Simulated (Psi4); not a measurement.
**C2H6BFN (SMILES [CH2]N(C)BF): a chain of runs**

Wanted: a geometry optimisation (doublet C2H6BFN, UCAM-B3LYP/def2-SVPD), then a single-point energy (singlet C2H6BFN+, CAM-B3LYP/def2-SVPD), then a structure relaxation (singlet C2H6BFN+, CAM-B3LYP/def2-SVPD), then the energy (singlet C2H6BFN−, CAM-B3LYP/def2-SVPD), then a geometry optimisation (singlet C2H6BFN−, CAM-B3LYP/def2-SVPD) of C2H6BFN. 

The calculation is run with Psi4 1.11.

## 1. The molecule

C2H6BFN has 11 atoms, charge 0, and is taken as a doublet. SMILES: `[CH2]N(C)BF`. The shape is that of a PBE0-D4/def2-TZVP optimisation. This is one conformer, not always the lowest. The run starts from this shape.

Bond lengths: C1–N2 1.375 Å, N2–C3 1.453 Å, N2–B4 1.409 Å, B4–F5 1.337 Å, C1–H6 1.078 Å, C1–H7 1.079 Å, C3–H8 1.088 Å, C3–H9 1.093 Å, C3–H10 1.093 Å, B4–H11 1.194 Å. Some angles: C1–N2–C3 116.2°, C1–N2–B4 122.1°, C3–N2–B4 121.7°, N2–B4–F5 119.5°, N2–C1–H6 118.7°, N2–C1–H7 119.1°, N2–C3–H8 109.9°, N2–C3–H9 110.3°, N2–C3–H10 110.3°, N2–B4–H11 121.0°.

## 2. A geometry optimisation at UCAM-B3LYP/def2-SVPD (density fitting) (run 1)

calc.in

```
memory 1600 MB

molecule m {
  0 2
  C
  N 1 R2
  C 2 R3 1 A3
  B 2 R4 1 A4 3 D4
  F 4 R5 2 A5 1 D5
  H 1 R6 2 A6 4 D6
  H 1 R7 6 A7 2 D7
  H 3 R8 2 A8 1 D8
  H 3 R9 8 A9 2 D9
  H 3 R10 8 A10 9 D10
  H 4 R11 5 A11 8 D11

  R2 = 1.375264
  R3 = 1.453021
  A3 = 116.19031
  R4 = 1.409302
  A4 = 122.14386
  D4 = -179.97288
  R5 = 1.337288
  A5 = 119.51693
  D5 = -179.96322
  R6 = 1.07821
  A6 = 118.74568
  D6 = 0.03955
  R7 = 1.078814
  A7 = 122.12313
  D7 = 179.95369
  R8 = 1.087578
  A8 = 109.85908
  D8 = -179.91867
  R9 = 1.093268
  A9 = 108.93203
  D9 = -120.91438
  R10 = 1.093298
  A10 = 108.93077
  D10 = -118.17141
  R11 = 1.194224
  A11 = 119.45513
  D11 = -179.99805
  symmetry c1
}

set globals {
  basis def2-SVPD
  reference uks
}

optimize('cam-b3lyp')
```

The run is started by

```bash
$ psi4 -i calc.in -o calc.out -n 1
```

calc.out:

```text
[...]
  Running in c1 symmetry.
[...]
  Nuclear repulsion =  166.432521728906636
[...]
  Multiplicity = 2
[...]
  Nalpha       = 20
  Nbeta        = 19
[...]
    Number of basis functions: 151
[...]
   @DF-UKS iter   1:  -258.83950828564110   -5.48328e-01   4.02654e-03 DIIS/ADIIS
[...]
   @DF-UKS iter   7:  -259.01644606072864   -2.64890e-11   8.14027e-09 DIIS
[...]
   @S^2 Observed:                7.550019968E-01
[...]
  @DF-UKS Final Energy:  -259.01644606072864
   => Energetics <=
    Nuclear Repulsion Energy =            166.0551218154712956
    One-Electron Energy =                -681.7354983985949275
    Two-Electron Energy =                 281.7144434329907767
    DFT Exchange-Correlation Energy =     -25.0505129105956748
    Empirical Dispersion Energy =           0.0000000000000000
    VV10 Nonlocal Energy =                  0.0000000000000000
    Total Energy =                       -259.0164460607285832
[...]
 Multipole Moments:
 ------------------------------------------------------------------------------------
     Multipole            Electronic (a.u.)      Nuclear  (a.u.)        Total (a.u.)
 ------------------------------------------------------------------------------------
 L = 1.  Multiply by 2.5417464519 to convert [e a0] to [Debye]
 Dipole X            :          0.0006734           -0.0008847           -0.0002113
 Dipole Y            :          4.9142315           -5.5046702           -0.5904387
 Dipole Z            :          5.2463708           -5.6692631           -0.4228924
 Magnitude           :                                                    0.7262616
[...]
  -Total Gradient:
     Atom            X                  Y                   Z
    ------   -----------------  -----------------  -----------------
       1        0.000002603763     0.000024395653     0.000015597162
       2       -0.000000542030     0.000035896662     0.000045032838
       3        0.000001505363    -0.000003015185     0.000053975543
       4       -0.000006207940    -0.000006440560     0.000011912959
       5        0.000002872101    -0.000001311456     0.000045219273
       6       -0.000000168864     0.000016447412     0.000037511193
       7       -0.000001298518     0.000037789535     0.000038770410
       8       -0.000000547988    -0.000013796104     0.000027175773
       9        0.000012102067     0.000013428893     0.000019966931
      10       -0.000011988534     0.000013099834     0.000020340312
      11        0.000002111023     0.000009265190     0.000048437706
[...]
    Final optimized geometry and variables:
    Molecular point group: c1
    Full point group: C1
    Geometry (in Angstrom), charge = 0, multiplicity = 2:
    C
    N             1          R2
    C             2          R3      1          A3
    B             2          R4      1          A4      3          D4
    F             4          R5      2          A5      1          D5
    H             1          R6      2          A6      4          D6
    H             1          R7      6          A7      2          D7
    H             3          R8      2          A8      1          D8
    H             3          R9      8          A9      2          D9
    H             3         R10      8         A10      9         D10
    H             4         R11      5         A11      8         D11
[...]
```

The script printed:

```text
Optimizer: Optimization complete!
```

Wall time 2.7 min (1 thread of AMD EPYC 7R43 (Zen 3), shared host); peak memory 1 GiB.

Step by step:

| step | energy from the first frame kept (eV) | largest force (eV/Å) |
| --- | --- | --- |
| 0 | 0.0000 | 0.3041 |
| 1 | -0.0060 | 0.1313 |
| 2 | -0.0062 | 0.0612 |
| 3 | -0.0063 | 0.0384 |
| 4 | -0.0063 | 0.0030 |

After the run. Bond lengths: C1–N2 1.382 Å, N2–C3 1.458 Å, N2–B4 1.406 Å, B4–F5 1.343 Å, C1–H6 1.085 Å, C1–H7 1.085 Å, C3–H8 1.093 Å, C3–H9 1.099 Å, C3–H10 1.099 Å, B4–H11 1.198 Å. Some angles: C1–N2–C3 116.4°, C1–N2–B4 122.0°, C3–N2–B4 121.6°, N2–B4–F5 119.1°, N2–C1–H6 118.9°, N2–C1–H7 119.1°, N2–C3–H8 109.9°, N2–C3–H9 110.2°, N2–C3–H10 110.2°, N2–B4–H11 121.9°.

## 3. The singlet cation: a single-point energy at CAM-B3LYP/def2-SVPD (density fitting) (run 2)

run.py

```python
import psi4

psi4.set_memory(1600000000)
psi4.set_num_threads(1)
psi4.set_output_file('psi4.out', False)

m = psi4.geometry("""
1 1
C      0.706024    -0.106766     1.296209
N      0.132355    -0.119130     0.038499
C     -0.920178     0.860052    -0.204036
B      0.538476    -1.025285    -0.957247
F     -0.059580    -0.984873    -2.158992
H      1.493349    -0.818773     1.519779
H      0.355326     0.613383     2.028652
H     -1.296416     0.756657    -1.224836
H     -1.749652     0.707729     0.500721
H     -0.529757     1.878300    -0.067456
H      1.402625    -1.831876    -0.763760
units angstrom
symmetry c1
""")

psi4.set_options({
    'basis': 'def2-SVPD',
})

e_tot = psi4.energy("cam-b3lyp")
print(f'cam-b3lyp energy: {e_tot:.10f} Eh')
for k, v in sorted(psi4.core.scalar_variables().items()):
    print(f'{k:45s} {v:18.10f}')
```

The run is started by

```bash
$ python run.py
```

psi4.out:

```text
[...]
  Running in c1 symmetry.
[...]
  Nuclear repulsion =  166.055118170851387
[...]
  Multiplicity = 1
[...]
  Nalpha       = 19
  Nbeta        = 19
[...]
    Number of basis functions: 151
[...]
   @DF-RKS iter   1:  -258.63672622819917   -3.78070e-01   3.31043e-03 ADIIS/DIIS
[...]
   @DF-RKS iter   9:  -258.74589123723388   -1.41411e-08   2.40502e-07 DIIS
[...]
    Orbital Energies [Eh]
    ---------------------
    Doubly Occupied:
       1A    -24.971811     2A    -14.724855     3A    -10.624932
       4A    -10.504465     5A     -7.119811     6A     -1.466756
       7A     -1.289434     8A     -1.043136     9A     -0.974588
      10A     -0.865292    11A     -0.816621    12A     -0.796564
      13A     -0.764885    14A     -0.736585    15A     -0.726566
      16A     -0.712560    17A     -0.671694    18A     -0.631086
      19A     -0.628882
[...]
  @DF-RKS Final Energy:  -258.74589123723388
   => Energetics <=
    Nuclear Repulsion Energy =            166.0551181708513866
    One-Electron Energy =                -672.4835247691646600
    Two-Electron Energy =                 272.5212558618666208
    DFT Exchange-Correlation Energy =     -24.8387405007872601
    Empirical Dispersion Energy =           0.0000000000000000
    VV10 Nonlocal Energy =                  0.0000000000000000
    Total Energy =                       -258.7458912372338773
[...]
 Multipole Moments:
 ------------------------------------------------------------------------------------
     Multipole            Electronic (a.u.)      Nuclear  (a.u.)        Total (a.u.)
 ------------------------------------------------------------------------------------
 L = 1.  Multiply by 2.5417464519 to convert [e a0] to [Debye]
 Dipole X            :          1.3605995           -0.9506871            0.4099123
 Dipole Y            :         -3.5126744            4.2029162            0.6902418
 Dipole Z            :         -4.3197162            6.6237172            2.3040010
 Magnitude           :                                                    2.4398529
[...]
```

On the terminal:

```text
cam-b3lyp energy: -258.7458912372 Eh
CURRENT ENERGY                                   -258.7458912372
CURRENT REFERENCE ENERGY                         -258.7458912372
DD SOLVATION ENERGY                                 0.0000000000
DFT FUNCTIONAL TOTAL ENERGY                      -258.7458912372
DFT TOTAL ENERGY                                 -258.7458912372
DFT VV10 ENERGY                                     0.0000000000
DFT XC ENERGY                                     -24.8387405008
GRID ELECTRONS ALPHA                               19.0000104880
GRID ELECTRONS BETA                                19.0000104880
GRID ELECTRONS TOTAL                               38.0000209760
NUCLEAR REPULSION ENERGY                          166.0551181709
ONE-ELECTRON ENERGY                              -672.4835247692
PCM POLARIZATION ENERGY                             0.0000000000
PE ENERGY                                           0.0000000000
SCF ITERATION ENERGY                             -258.7458912372
SCF ITERATIONS                                      9.0000000000
SCF TOTAL ENERGY                                 -258.7458912372
TWO-ELECTRON ENERGY                               272.5212558619
XC GRID RADIAL POINTS                              75.0000000000
XC GRID SPHERICAL POINTS                          302.0000000000
XC GRID TOTAL POINTS                           236988.0000000000
```

Run time: 17 s. Hardware: 1 thread of AMD EPYC 7R43 (Zen 3), shared host; peak memory 0.93 GiB.

## 4. The singlet cation: a geometry optimisation at CAM-B3LYP/def2-SVPD (density fitting) (run 3)

c2h6bfn.in

```
memory 1600 mb

molecule {
  1 1
  C      0.706024    -0.106766     1.296209
  N      0.132355    -0.119130     0.038499
  C     -0.920178     0.860052    -0.204036
  B      0.538476    -1.025285    -0.957247
  F     -0.059580    -0.984873    -2.158992
  H      1.493349    -0.818773     1.519779
  H      0.355326     0.613383     2.028652
  H     -1.296416     0.756657    -1.224836
  H     -1.749652     0.707729     0.500721
  H     -0.529757     1.878300    -0.067456
  H      1.402625    -1.831876    -0.763760
  symmetry c1
}

set geom_maxiter 50

E = optimize('cam-b3lyp/def2-SVPD')
```

The run is started by

```bash
$ psi4 c2h6bfn.in c2h6bfn.out -n 1
```

c2h6bfn.out, cut to the lines that bear on the results:

```text
[...]
  Running in c1 symmetry.
[...]
  Nuclear repulsion =  166.055118170851387
[...]
  Multiplicity = 1
[...]
  Nalpha       = 19
  Nbeta        = 19
[...]
    Number of basis functions: 151
[...]
   @DF-RKS iter   1:  -258.63672622819917   -3.78070e-01   3.31043e-03 DIIS/ADIIS
[...]
   @DF-RKS iter   8:  -258.76485404972357   -4.71800e-12   3.16644e-09 DIIS
[...]
  @DF-RKS Final Energy:  -258.76485404972357
   => Energetics <=
    Nuclear Repulsion Energy =            166.9422844439145877
    One-Electron Energy =                -674.1648138652564057
    Two-Electron Energy =                 273.3234547583479639
    DFT Exchange-Correlation Energy =     -24.8657793867296846
    Empirical Dispersion Energy =           0.0000000000000000
    VV10 Nonlocal Energy =                  0.0000000000000000
    Total Energy =                       -258.7648540497235672
[...]
 Multipole Moments:
[...]
  -Total Gradient:
     Atom            X                  Y                   Z
    ------   -----------------  -----------------  -----------------
       1       -0.000090110296     0.000005049188    -0.000043186802
       2        0.000111596317    -0.000103557259     0.000026467532
       3       -0.000060715269     0.000072741008     0.000003791758
       4       -0.000038017321     0.000084077007     0.000026917977
       5       -0.000056625645     0.000034694656    -0.000028703355
       6        0.000010131071     0.000021340780     0.000008132282
       7        0.000034307410    -0.000006087971     0.000011839872
       8       -0.000018285497     0.000032142145     0.000024034322
       9        0.000000829553     0.000022192442     0.000036228093
      10       -0.000006321603     0.000018173285     0.000039341304
      11       -0.000022683724     0.000015371088     0.000007577282
[...]
```

Standard output:

```text
Optimizer: Optimization complete!
```

Wall time 2.3 min (1 thread of AMD EPYC 7R43 (Zen 3), shared host); peak memory 1 GiB.

Steps, from the record of the run:

| step | energy from the first frame kept (eV) | largest force (eV/Å) |
| --- | --- | --- |
| 0 | 0.0000 | 6.8311 |
| 1 | -0.4671 | 1.8653 |
| 2 | -0.5117 | 0.4846 |
| 3 | -0.5158 | 0.1037 |
| 4 | -0.5158 | 0.0728 |
| 5 | -0.5159 | 0.0597 |
| 6 | -0.5160 | 0.0080 |

After the run. Bond lengths: C1–N2 1.282 Å, N2–C3 1.483 Å, N2–B4 1.513 Å, B4–F5 1.292 Å, C1–H6 1.093 Å, C1–H7 1.094 Å, C3–H8 1.092 Å, C3–H9 1.096 Å, C3–H10 1.096 Å, B4–H11 1.190 Å. Some angles: C1–N2–C3 121.1°, C1–N2–B4 118.1°, C3–N2–B4 120.8°, N2–B4–F5 115.7°, N2–C1–H6 119.7°, N2–C1–H7 120.4°, N2–C3–H8 109.0°, N2–C3–H9 109.1°, N2–C3–H10 109.1°, N2–B4–H11 119.3°.

## 5. The singlet anion: the energy at CAM-B3LYP/def2-SVPD (density fitting) (run 4)

c2h6bfn.xyz

```xyz
11
C2H6BFN
C      0.706024    -0.106766     1.296209
N      0.132355    -0.119130     0.038499
C     -0.920178     0.860052    -0.204036
B      0.538476    -1.025285    -0.957247
F     -0.059580    -0.984873    -2.158992
H      1.493349    -0.818773     1.519779
H      0.355326     0.613383     2.028652
H     -1.296416     0.756657    -1.224836
H     -1.749652     0.707729     0.500721
H     -0.529757     1.878300    -0.067456
H      1.402625    -1.831876    -0.763760
```

c2h6bfn.py

```python
import psi4

psi4.set_memory('1600 MB')
psi4.set_num_threads(1)
psi4.set_output_file('psi4.out', False)

with open('c2h6bfn.xyz') as f:
    atoms = ''.join(f.readlines()[2:])
geom = psi4.geometry('-1 1\n' + atoms + 'symmetry c1')

psi4.set_options({
    'basis': 'def2-SVPD',
})

result = psi4.energy('cam-b3lyp')
print(f'cam-b3lyp energy: {result:.10f} Eh')
for k, v in sorted(psi4.core.scalar_variables().items()):
    print(f'{k:45s} {v:18.10f}')
```

The run is started by

```bash
$ python c2h6bfn.py
```

psi4.out:

```text
[...]
  Running in c1 symmetry.
[...]
  Nuclear repulsion =  166.055118170851387
[...]
  Multiplicity = 1
[...]
  Nalpha       = 20
  Nbeta        = 20
[...]
    Number of basis functions: 151
[...]
   @DF-RKS iter   1:  -258.58859340955985   -3.29937e-01   5.69165e-03 DIIS/ADIIS
[...]
   @DF-RKS iter  11:  -258.99250738017440   -1.10970e-07   7.68751e-07 DIIS
[...]
    Orbital Energies [Eh]
    ---------------------
    Doubly Occupied:
       1A    -24.572051     2A    -14.216313     3A    -10.118093
       4A     -9.995266     5A     -6.649879     6A     -1.073045
       7A     -0.790395     8A     -0.587965     9A     -0.484433
      10A     -0.416710    11A     -0.378897    12A     -0.354224
      13A     -0.346763    14A     -0.324175    15A     -0.304296
      16A     -0.264212    17A     -0.228324    18A     -0.211191
      19A     -0.171732    20A      0.048591
[...]
  @DF-RKS Final Energy:  -258.99250738017440
   => Energetics <=
    Nuclear Repulsion Energy =            166.0551181708513866
    One-Electron Energy =                -690.0160681779974539
    Two-Electron Energy =                 290.1590590368164726
    DFT Exchange-Correlation Energy =     -25.1906164098448428
    Empirical Dispersion Energy =           0.0000000000000000
    VV10 Nonlocal Energy =                  0.0000000000000000
    Total Energy =                       -258.9925073801744020
[...]
 Multipole Moments:
 ------------------------------------------------------------------------------------
     Multipole            Electronic (a.u.)      Nuclear  (a.u.)        Total (a.u.)
 ------------------------------------------------------------------------------------
 L = 1.  Multiply by 2.5417464519 to convert [e a0] to [Debye]
 Dipole X            :          0.0046650           -0.9506871           -0.9460222
 Dipole Y            :         -3.9354166            4.2029162            0.2674996
 Dipole Z            :         -8.1034998            6.6237172           -1.4797826
 Magnitude           :                                                    1.7765896
[...]
```

Standard output:

```text
cam-b3lyp energy: -258.9925073802 Eh
CURRENT ENERGY                                   -258.9925073802
CURRENT REFERENCE ENERGY                         -258.9925073802
DD SOLVATION ENERGY                                 0.0000000000
DFT FUNCTIONAL TOTAL ENERGY                      -258.9925073802
DFT TOTAL ENERGY                                 -258.9925073802
DFT VV10 ENERGY                                     0.0000000000
DFT XC ENERGY                                     -25.1906164098
GRID ELECTRONS ALPHA                               19.9999962327
GRID ELECTRONS BETA                                19.9999962327
GRID ELECTRONS TOTAL                               39.9999924653
NUCLEAR REPULSION ENERGY                          166.0551181709
ONE-ELECTRON ENERGY                              -690.0160681780
PCM POLARIZATION ENERGY                             0.0000000000
PE ENERGY                                           0.0000000000
SCF ITERATION ENERGY                             -258.9925073802
SCF ITERATIONS                                     11.0000000000
SCF TOTAL ENERGY                                 -258.9925073802
TWO-ELECTRON ENERGY                               290.1590590368
XC GRID RADIAL POINTS                              75.0000000000
XC GRID SPHERICAL POINTS                          302.0000000000
XC GRID TOTAL POINTS                           236988.0000000000
```

It took 19 s on 1 thread of AMD EPYC 7R43 (Zen 3), shared host; peak memory 0.92 GiB.

[end of part 1 of 2]
